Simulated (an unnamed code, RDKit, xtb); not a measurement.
# C2H8O2SeSi: which of the isomers drawn lies lowest?, part 2 of 2

A sample of isomers of C2H8O2SeSi is drawn. Aim: find which of them has the lowest free energy at 298.15 K, then its properties. The sample is small against all isomers, and the most stable one of this formula need not be in it.

xtb, the unnamed code and PySCF; isolated molecules. Earlier steps stand in the parts before.

## 6. Ranking at r2SCAN-D4/def2-SVP

| label | spin | r2SCAN-D4/def2-SVP (kcal/mol) | r2SCAN-D4/def2-SVP, relaxed (kcal/mol) | time | note |
| --- | --- | --- | --- | --- | --- |
| c451c | singlet | 0.0 | 0.0 | 99 s |  |
| c362d | singlet | 22.1 | 20.6 | 57 s |  |
| c451ct | triplet | 101.5 | 61.7 | 5 min | fell apart ([CH2][SiH]([OH])[OH].[CH3][Se] ‡) |

‡ marks the bonded skeleton alone, with all bonds drawn single: no Lewis structure was assigned that passes a check against the bond lengths.

c451c: Bond lengths: C1–Se5 1.953 Å, C2–Se5 1.974 Å, C2–Si6 1.879 Å, O3–Si6 1.665 Å, O4–Si6 1.665 Å, C1–H7 1.099 Å, C1–H8 1.099 Å, C1–H9 1.099 Å, C2–H10 1.102 Å, C2–H11 1.102 Å, Si6–H12 1.488 Å, O3–H13 0.965 Å, O4–H14 0.972 Å. Some angles: C1–Se5–C2 96.3°, Se5–C2–Si6 111.0°, C2–Si6–O3 103.7°, C2–Si6–O4 111.0°, O3–Si6–O4 112.6°, Se5–C1–H7 109.9°, Se5–C1–H8 107.2°, Se5–C1–H9 110.2°, Se5–C2–H10 106.2°, Se5–C2–H11 107.7°.

c362d: Bond lengths: C2–O3 1.391 Å, C1–Se5 1.952 Å, C2–Se5 1.978 Å, O3–Si6 1.681 Å, O4–Si6 1.656 Å, C1–H7 1.098 Å, C1–H8 1.099 Å, C1–H9 1.099 Å, C2–H10 1.101 Å, C2–H11 1.106 Å, Si6–H12 1.491 Å, Si6–H13 1.485 Å, O4–H14 0.964 Å. Some angles: C2–O3–Si6 123.7°, O3–C2–Se5 113.7°, C1–Se5–C2 95.1°, O3–Si6–O4 108.1°, O3–C2–H10 108.7°, O3–C2–H11 112.7°, Se5–C2–H10 108.1°, Se5–C2–H11 104.4°, Se5–C1–H7 107.6°, Se5–C1–H8 110.8°.

c451ct: Bond lengths: C1–Se5 1.938 Å, C2–Si6 1.849 Å, O3–Si6 1.660 Å, O4–Si6 1.657 Å, C1–H7 1.100 Å, C1–H8 1.098 Å, C1–H9 1.103 Å, C2–H10 1.098 Å, C2–H11 1.097 Å, Si6–H12 1.500 Å, O3–H13 0.965 Å, O4–H14 0.976 Å. Some angles: C2–Si6–O3 107.9°, C2–Si6–O4 112.5°, O3–Si6–O4 106.8°, Se5–C1–H7 109.3°, Se5–C1–H8 111.6°, Se5–C1–H9 107.3°, C2–Si6–H12 108.3°, O3–Si6–H12 110.6°, O4–Si6–H12 110.7°, Si6–C2–H10 122.0°.

## 7. Harmonic analysis of the finalists

The lowest few in one piece go on as finalists (c451ct drops out). In this search the thermal terms come from GFN2-xTB at its own nearest minimum. The first, c451c:

Contents of start.xyz:

```xyz
14
c451c
C      0.034891     1.885464    -1.420499
C     -1.603278    -0.495306    -0.965229
O     -0.613909    -3.030148    -0.344344
O      1.039386    -0.880362     0.223551
Se    -0.526214     0.301053    -2.415253
Si    -0.518901    -1.467255     0.222897
H      0.541463     1.584368    -0.492971
H      0.735351     2.439854    -2.060552
H     -0.834097     2.520906    -1.197553
H     -2.323995    -1.171222    -1.453528
H     -2.181513     0.315422    -0.493515
H     -0.950050    -1.378393     1.644726
H     -0.068733    -3.681872     0.112257
H      1.346870    -0.701223    -0.681185
```

Started as:

```
xtb start.xyz --gfn 2 --ohess tight
```

Log (excerpt; [...] marks lines left out):

```text
[...]
         ::                     SUMMARY                     ::
         :::::::::::::::::::::::::::::::::::::::::::::::::::::
         :: total energy             -21.480893552921 Eh    ::
         :: gradient norm              0.000166163428 Eh/a0 ::
         :: HOMO-LUMO gap              3.958744963852 eV    ::
         ::.................................................::
         :: SCC energy               -21.660746294152 Eh    ::
         :: -> isotropic ES            0.065002570166 Eh    ::
         :: -> anisotropic ES          0.000938374732 Eh    ::
         :: -> anisotropic XC          0.002766432507 Eh    ::
         :: -> dispersion             -0.009857469902 Eh    ::
         :: repulsion energy           0.179852741231 Eh    ::
         :: add. restraining           0.000000000000 Eh    ::
         :: total charge              -0.000000000000 e     ::
         :::::::::::::::::::::::::::::::::::::::::::::::::::::
[...]
          | TOTAL ENERGY              -21.480893552922 Eh   |
          | TOTAL ENTHALPY            -21.370997794723 Eh   |
          | TOTAL FREE ENERGY         -21.418153937699 Eh   |
          | GRADIENT NORM               0.000166142837 Eh/α |
[...]
```

## 8. Thermal terms of the finalists

As xtb prints them, at 298.15 K, with its own treatment of low modes:

| label | SMILES | spin | lowest mode (cm⁻¹) | zero-point (kcal/mol) | G − E (kcal/mol) |
| --- | --- | --- | --- | --- | --- |
| c451c | C[Se]C[SiH](O)O | singlet | 25 | 62.0 | 39.4 |
| c362d | C[Se]CO[SiH2]O | singlet | 45 | 61.1 | 38.4 |

## 9. Last filter: a higher level

Each finalist gets a single point at CCSD(T)/def2-SVP + MP2/def2-TZVPP - MP2/def2-SVP.

c451c, CCSD(T)/def2-SVP:

Contents of input.yaml:

```yaml
crystal:
  periodic: [false, false, false]
  atoms:
    - symbol: C
      position_ang: [0.034891, 1.885464, -1.420499]
    - symbol: C
      position_ang: [-1.603278, -0.495306, -0.965229]
    - symbol: O
      position_ang: [-0.613909, -3.030148, -0.344344]
    - symbol: O
      position_ang: [1.039386, -0.880362, 0.223551]
    - symbol: Se
      position_ang: [-0.526214, 0.301053, -2.415253]
    - symbol: Si
      position_ang: [-0.518901, -1.467255, 0.222897]
    - symbol: H
      position_ang: [0.541463, 1.584368, -0.492971]
    - symbol: H
      position_ang: [0.735351, 2.439854, -2.060552]
    - symbol: H
      position_ang: [-0.834097, 2.520906, -1.197553]
    - symbol: H
      position_ang: [-2.323995, -1.171222, -1.453528]
    - symbol: H
      position_ang: [-2.181513, 0.315422, -0.493515]
    - symbol: H
      position_ang: [-0.950050, -1.378393, 1.644726]
    - symbol: H
      position_ang: [-0.068733, -3.681872, 0.112257]
    - symbol: H
      position_ang: [1.346870, -0.701223, -0.681185]
basis:
  gaussian:
    orbitals: def2-SVP
correlation:
  method: ccsd_t
  frozen_orbitals: {Si: 5, C: 1, H: 0, O: 1, Se: 9}
```

Started as:

```
dft run input.yaml --threads 4 --pin off --max-ram 7830MiB --events-out events.jsonl --progress --plain --runs-dir runs
```

Log (excerpt; [...] marks lines left out):

```text
Warning: RAYON_NUM_THREADS=4 ignored (pool sized by the plan → 4); use --threads N
Functional definition: HF
  name "HF"
[...]
1440 factors; integrals over basis functions are off by at most 1.1e-3 eV
[...]
mean field -79414.35175435 eV, -2918.4235979914 hartree, gradient 5.4e-6 eV, S^2 0.000000; 0 other end points of the search recorded, 0 dependent functions left out
18 core orbitals not correlated: weight in the atoms' cores, before any rotation towards them, 1.000 or more for the frozen orbitals, at most 0.000 for the correlated occupied ones
reference -79414.35175435 eV, -2918.4235979914 hartree; 24, 24 occupied and 104, 104 virtual orbitals, 1440 factors
second order -27.12205701 eV of doubles, -0.00000000 eV of singles
cycle   1  -27.62891119 eV  change   -5.1e-1 eV  update   1.1e-1
[...]
cycle   8  -28.43778101 eV  change    4.5e-5 eV  update   4.6e-5
perturbative correction -0.75445438 eV, -0.0277256870 hartree
Total energy: -79443.54398974 eV, -2919.4963928549 hartree
```

Run time: 38 s. Hardware: 4 threads of Arm Neoverse V1, shared host; peak memory 1.2 GiB.

## 10. c451c at MP2/def2-TZVPP

Changes to input.yaml since step 9:

```diff
@@ -33,5 +33,5 @@
   gaussian:
-    orbitals: def2-SVP
+    orbitals: def2-TZVPP
 correlation:
-  method: ccsd_t
+  method: mp2
   frozen_orbitals: {Si: 5, C: 1, H: 0, O: 1, Se: 9}
```

Started as:

```
dft run input.yaml --threads 4 --pin off --max-ram 7830MiB --events-out events.jsonl --progress --plain --runs-dir runs
```

Log (excerpt; [...] marks lines left out):

```text
Warning: RAYON_NUM_THREADS=4 ignored (pool sized by the plan → 4); use --threads N
Functional definition: HF
  name "HF"
[...]
1965 factors; integrals over basis functions are off by at most 9.3e-4 eV
[...]
mean field -79433.21930408 eV, -2919.1169676551 hartree, gradient 2.4e-6 eV, S^2 0.000000; 0 other end points of the search recorded, 0 dependent functions left out
18 core orbitals not correlated: weight in the atoms' cores, before any rotation towards them, 1.000 or more for the frozen orbitals, at most 0.000 for the correlated occupied ones
reference -79433.21930408 eV, -2919.1169676551 hartree; 24, 24 occupied and 284, 284 virtual orbitals, 1965 factors
second order -33.60423212 eV of doubles, -0.00000000 eV of singles
Total energy: -79466.82353620 eV, -2920.3519004076 hartree
```

Wall time 9.9 s (4 threads of Arm Neoverse V1, shared host); peak memory 1.1 GiB.

## 11. c362d at CCSD(T)/def2-SVP

Contents of input.yaml:

```yaml
crystal:
  periodic: [false, false, false]
  atoms:
    - {symbol: C, position_ang: [-0.554466, -1.775780, 0.783912]}
    - {symbol: C, position_ang: [0.337514, 0.974177, 1.018623]}
    - {symbol: O, position_ang: [1.646207, 0.568838, 0.779934]}
    - {symbol: O, position_ang: [3.956637, 0.936961, -0.568984]}
    - {symbol: Se, position_ang: [-1.009740, -0.049971, -0.005550]}
    - {symbol: Si, position_ang: [2.355170, 0.553507, -0.743734]}
    - {symbol: H, position_ang: [-1.041258, -2.555094, 0.182362]}
    - {symbol: H, position_ang: [-0.910258, -1.835973, 1.822118]}
    - {symbol: H, position_ang: [0.535287, -1.909292, 0.744077]}
    - {symbol: H, position_ang: [0.119612, 0.850093, 2.090834]}
    - {symbol: H, position_ang: [0.157302, 2.027985, 0.733471]}
    - {symbol: H, position_ang: [2.213120, -0.810591, -1.327770]}
    - {symbol: H, position_ang: [1.760351, 1.619647, -1.588776]}
    - {symbol: H, position_ang: [4.524434, 0.279093, -0.152262]}
basis:
  gaussian:
    orbitals: def2-SVP
total_charge: 0
correlation:
  method: ccsd_t
  frozen_orbitals: {Si: 5, C: 1, H: 0, O: 1, Se: 9}
```

Started as:

```
dft run input.yaml --threads 4 --pin off --max-ram 7830MiB --events-out events.jsonl --progress --plain --runs-dir runs
```

Log (excerpt; [...] marks lines left out):

```text
Warning: RAYON_NUM_THREADS=4 ignored (pool sized by the plan → 4); use --threads N
Functional definition: HF
  name "HF"
[...]
1439 factors; integrals over basis functions are off by at most 1.2e-3 eV
[...]
mean field -79413.57326570 eV, -2918.3949890612 hartree, gradient 8.1e-6 eV, S^2 0.000000; 0 other end points of the search recorded, 0 dependent functions left out
18 core orbitals not correlated: weight in the atoms' cores, before any rotation towards them, 1.000 or more for the frozen orbitals, at most 0.000 for the correlated occupied ones
reference -79413.57326570 eV, -2918.3949890612 hartree; 24, 24 occupied and 104, 104 virtual orbitals, 1439 factors
second order -26.96346223 eV of doubles, -0.00000000 eV of singles
cycle   1  -27.50357558 eV  change   -5.4e-1 eV  update   1.2e-1
[...]
cycle   9  -28.36047845 eV  change   -1.1e-5 eV  update   2.8e-5
perturbative correction -0.75509203 eV, -0.0277491203 hartree
Total energy: -79442.68883618 eV, -2919.4649665411 hartree
```

It took 37 s on 4 threads of Arm Neoverse V1, shared host; peak memory 1.2 GiB.

## 12. The ranking

Energies in kcal/mol from c451c; G adds the thermal terms to the CCSD(T)/def2-SVP + MP2/def2-TZVPP - MP2/def2-SVP energy. The columns left of the relaxed level are at the tight-binding geometries.

| label | SMILES | spin | GFN2-xTB | HF/STO-3G | r2SCAN-D4/def2-SVP | r2SCAN-D4/def2-SVP, relaxed | HF/def2-SVP | MP2/def2-SVP | CCSD(T)/def2-SVP + MP2/def2-TZVPP - MP2/def2-SVP | G | share at equilibrium | T1 |
| --- | --- | --- | --- | --- | --- | --- | --- | --- | --- | --- | --- | --- |
| c451c | C[Se]C[SiH](O)O | singlet | 0.0 | 0.0 | 0.0 | 0.0 | 0.0 | 0.0 | 0.0 | 0.0 | 100.0 % | 0.010 |
| c362d | C[Se]CO[SiH2]O | singlet | -7.0 | 9.7 | 22.1 | 20.6 | 18.0 | 21.6 | 23.1 | 22.1 | < 0.1 % | 0.010 |

Lowest found: c451c, `C[Se]C[SiH](O)O`, a singlet. Bond lengths: C1–Se5 1.953 Å, C2–Se5 1.974 Å, C2–Si6 1.879 Å, O3–Si6 1.665 Å, O4–Si6 1.665 Å, C1–H7 1.099 Å, C1–H8 1.099 Å, C1–H9 1.099 Å, C2–H10 1.102 Å, C2–H11 1.102 Å, Si6–H12 1.488 Å, O3–H13 0.965 Å, O4–H14 0.972 Å. Some angles: C1–Se5–C2 96.3°, Se5–C2–Si6 111.0°, C2–Si6–O3 103.7°, C2–Si6–O4 111.0°, O3–Si6–O4 112.6°, Se5–C1–H7 109.9°, Se5–C1–H8 107.2°, Se5–C1–H9 110.2°, Se5–C2–H10 106.2°, Se5–C2–H11 107.7°.

```xyz
14

C     0.0349    1.8855   -1.4205
C    -1.6033   -0.4953   -0.9652
O    -0.6139   -3.0301   -0.3443
O     1.0394   -0.8804    0.2236
Se   -0.5262    0.3011   -2.4153
Si   -0.5189   -1.4673    0.2229
H     0.5415    1.5844   -0.4930
H     0.7354    2.4399   -2.0606
H    -0.8341    2.5209   -1.1976
H    -2.3240   -1.1712   -1.4535
H    -2.1815    0.3154   -0.4935
H    -0.9500   -1.3784    1.6447
H    -0.0687   -3.6819    0.1123
H     1.3469   -0.7012   -0.6812
```

## 13. Outcome

What follows sums up all 2 parts.

| quantity | value |
| --- | --- |
| lowest structure found | C[Se]C[SiH](O)O, singlet |
| next finalist | C[Se]CO[SiH2]O, singlet, 22.1 kcal/mol higher in G |
| share at equilibrium, among the finalists | 100.0 % |
| funnel | 20 starts, 19 minima at GFN2-xTB, 6 screening runs, 3 relaxed, 2 ranked |

`C[Se]C[SiH](O)O` comes out lowest. The margin of 22.1 kcal/mol over the next finalist is beyond the usual error of the last level; it says nothing of structures that weren't ranked. HF/STO-3G, r2SCAN-D4/def2-SVP, r2SCAN-D4/def2-SVP, relaxed, HF/def2-SVP and MP2/def2-SVP already put its bonding pattern lowest among the structures in one piece; GFN2-xTB favours the singlet C[Se]CO[SiH2]O. 4 minima inside the window were never screened. Lowest found is not proven lowest: the search is finite, and each finalist counts with one conformer. Only 5 drawn patterns were tried, so whole families of isomers are missing, and the result ranks this sample alone.
